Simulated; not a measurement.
**C4H8O (tetrahydrofuran): HF/STO-3G**

Aim: the electronic atomisation energy of C4H8O (tetrahydrofuran) at HF/STO-3G, from 4 runs. 

The results are computed with an electronic-structure code.

47 further runs of the same task are left out: 47 set aside as unsound or not needed. Runs told in other sessions of the task aren't counted.

### Step 1. The molecule

C4H8O: 13 atoms, total charge 0, spin state singlet. SMILES: `C1CCOC1`. Geometry: relaxed at PBE0-D4/def2-TZVP. This is one conformer, not always the lowest.

Bond lengths: C1–C2 1.523 Å, C2–C3 1.520 Å, C3–O4 1.420 Å, C1–C5 1.520 Å, O4–C5 1.420 Å, C1–H6 1.091 Å, C1–H7 1.094 Å, C2–H8 1.091 Å, C2–H9 1.094 Å, C3–H10 1.093 Å, C3–H11 1.098 Å, C5–H12 1.093 Å, C5–H13 1.098 Å. Some angles: C1–C2–C3 101.4°, C2–C1–C5 101.4°, C2–C3–O4 106.3°, C3–O4–C5 110.0°, C1–C5–O4 106.3°, C1–C2–H8 113.7°, C1–C2–H9 110.3°, C3–C2–H8 112.8°, C3–C2–H9 110.4°, C2–C1–H6 113.7°.

### Step 2. The energy at HF/STO-3G

input.yaml

```yaml
crystal:
  periodic: [false, false, false]
  atoms:
    - {symbol: C, position_ang: [-0.782950, 0.641660, 0.343720]}
    - {symbol: C, position_ang: [-0.186440, -0.683620, 0.800510]}
    - {symbol: C, position_ang: [0.532690, -1.139000, -0.459130]}
    - {symbol: O, position_ang: [0.953930, 0.041290, -1.126760]}
    - {symbol: C, position_ang: [0.323430, 1.176090, -0.551550]}
    - {symbol: H, position_ang: [-1.026680, 1.317900, 1.164350]}
    - {symbol: H, position_ang: [-1.693370, 0.467510, -0.236840]}
    - {symbol: H, position_ang: [-0.930580, -1.402640, 1.146090]}
    - {symbol: H, position_ang: [0.529740, -0.517830, 1.610350]}
    - {symbol: H, position_ang: [1.409050, -1.759740, -0.253660]}
    - {symbol: H, position_ang: [-0.142230, -1.707370, -1.113280]}
    - {symbol: H, position_ang: [-0.045950, 1.819240, -1.354950]}
    - {symbol: H, position_ang: [1.059360, 1.746510, 0.031140]}
basis:
  gaussian:
    orbitals: STO-3G
hamiltonian:
  xc: hf
accuracy: high
output:
  orbitals: {seedname: orbitals}
```

Started as:

```
dft run input.yaml --threads 1 --pin off --max-ram 3480MiB --events-out events.jsonl --progress --plain --runs-dir runs
```

Output:

```text
Warning: RAYON_NUM_THREADS=1 ignored (pool sized by the plan → 1); use --threads N
Functional definition: HF
  name "HF"
  exchange = exact_x
  correlation = 0
747 factors; integrals over basis functions are off by at most 4.4e-9 eV
mean field evaluation 1: about -6205.7557 eV, gradient 2.4e1 eV
mean field evaluation 2: about -6206.1294 eV, gradient 2.4e1 eV
mean field evaluation 4: about -6208.1725 eV, gradient 1.5e0 eV
mean field evaluation 8: about -6208.1808 eV, gradient 4.1e-6 eV
mean field -6208.18079395 eV, -228.1464361217 hartree, gradient 1.3e-8 eV, S^2 0.000000; 0 other end points of the search recorded, 0 dependent functions left out
reference -6208.18079395 eV, -228.1464361217 hartree; 20, 20 occupied and 13, 13 virtual orbitals, 747 factors
Total energy: -6208.18079395 eV, -228.1464361217 hartree
```

Run time: 0.4 s. Hardware: 1 thread of Intel Xeon 6975P-C (Granite Rapids), shared host.

### Step 3. The C atom, same level

molecule.yaml

```yaml
crystal:
  periodic: [false, false, false]
  atoms:
    - symbol: C
      position_ang: [0.000000, 0.000000, 0.000000]
basis:
  gaussian:
    orbitals: STO-3G
magnetization:
  spin_polarized: true
  initial_magnetization: 2
hamiltonian:
  xc: hf
accuracy: high
```

Run the same way, it converges to -37.19839 Eh (log not shown).

### Step 4. The H atom

in.yaml

```yaml
crystal:
  periodic: [false, false, false]
  atoms:
    - {symbol: H, position_ang: [0.000000, 0.000000, 0.000000]}
basis:
  gaussian: {orbitals: STO-3G}
magnetization: {spin_polarized: true, initial_magnetization: 1}
hamiltonian: {xc: hf}
accuracy: high
```

Run the same way, it converges to -0.46658 Eh (log not shown).

### Step 5. The O atom, same level

input.yaml

```yaml
crystal:
  periodic: [false, false, false]
  atoms:
    - {symbol: O, position_ang: [0.000000, 0.000000, 0.000000]}
basis:
  gaussian:
    orbitals: STO-3G
magnetization:
  spin_polarized: true
  initial_magnetization: 2
hamiltonian:
  xc: hf
accuracy: high
```

Started as:

```
dft run input.yaml --threads 1 --pin off --max-ram 3480MiB --events-out events.jsonl --progress --plain --runs-dir runs
```

Output:

```text
Warning: RAYON_NUM_THREADS=1 ignored (pool sized by the plan → 1); use --threads N
[... 4 set-up lines as earlier in the session ...]
15 factors; integrals over basis functions are off by at most 1.1e-9 eV
mean field evaluation 1: about -2008.3132 eV, gradient 1.7e-14 eV
mean field evaluation 2: about -2008.3132 eV, gradient 0.0e0 eV
mean field -2008.31323932 eV, -73.8041502613 hartree, gradient 0.0e0 eV, S^2 2.000000; 2 other end points of the search recorded, 0 dependent functions left out
reference -2008.31323932 eV, -73.8041502613 hartree; 5, 3 occupied and 0, 2 virtual orbitals, 15 factors
Total energy: -2008.31323932 eV, -73.8041502613 hartree
```

It took 0.04 s on 1 thread of Intel Xeon 6975P-C (Granite Rapids), shared host.

### Step 6. Summary of results

Level: HF/STO-3G.

| quantity | value |
| --- | --- |
| molecule: total energy | -228.14644 Eh |
| molecule: HOMO energy | -8.62 eV |
| molecule: LUMO energy | 14.46 eV |
| molecule: HOMO–LUMO gap | 23.08 eV |
| C atom: total energy | -37.19839 Eh |
| C atom: ⟨S²⟩ | 2.000 |
| H atom: total energy | -0.46658 Eh |
| H atom: ⟨S²⟩ | 0.750 |
| O atom: total energy | -73.80415 Eh |
| O atom: ⟨S²⟩ | 2.000 |
| electronic atomisation energy | 49.418 eV |

Taking the molecule apart into free atoms costs 49.42 eV (1140 kcal/mol), before zero-point energy and without spin-orbit coupling. Hartree–Fock lacks the correlation of the bonding pairs, which as a rule makes this value much too low; in minimal bases other errors can mask that. In a minimal basis such a difference can be off by several eV, whatever the method.
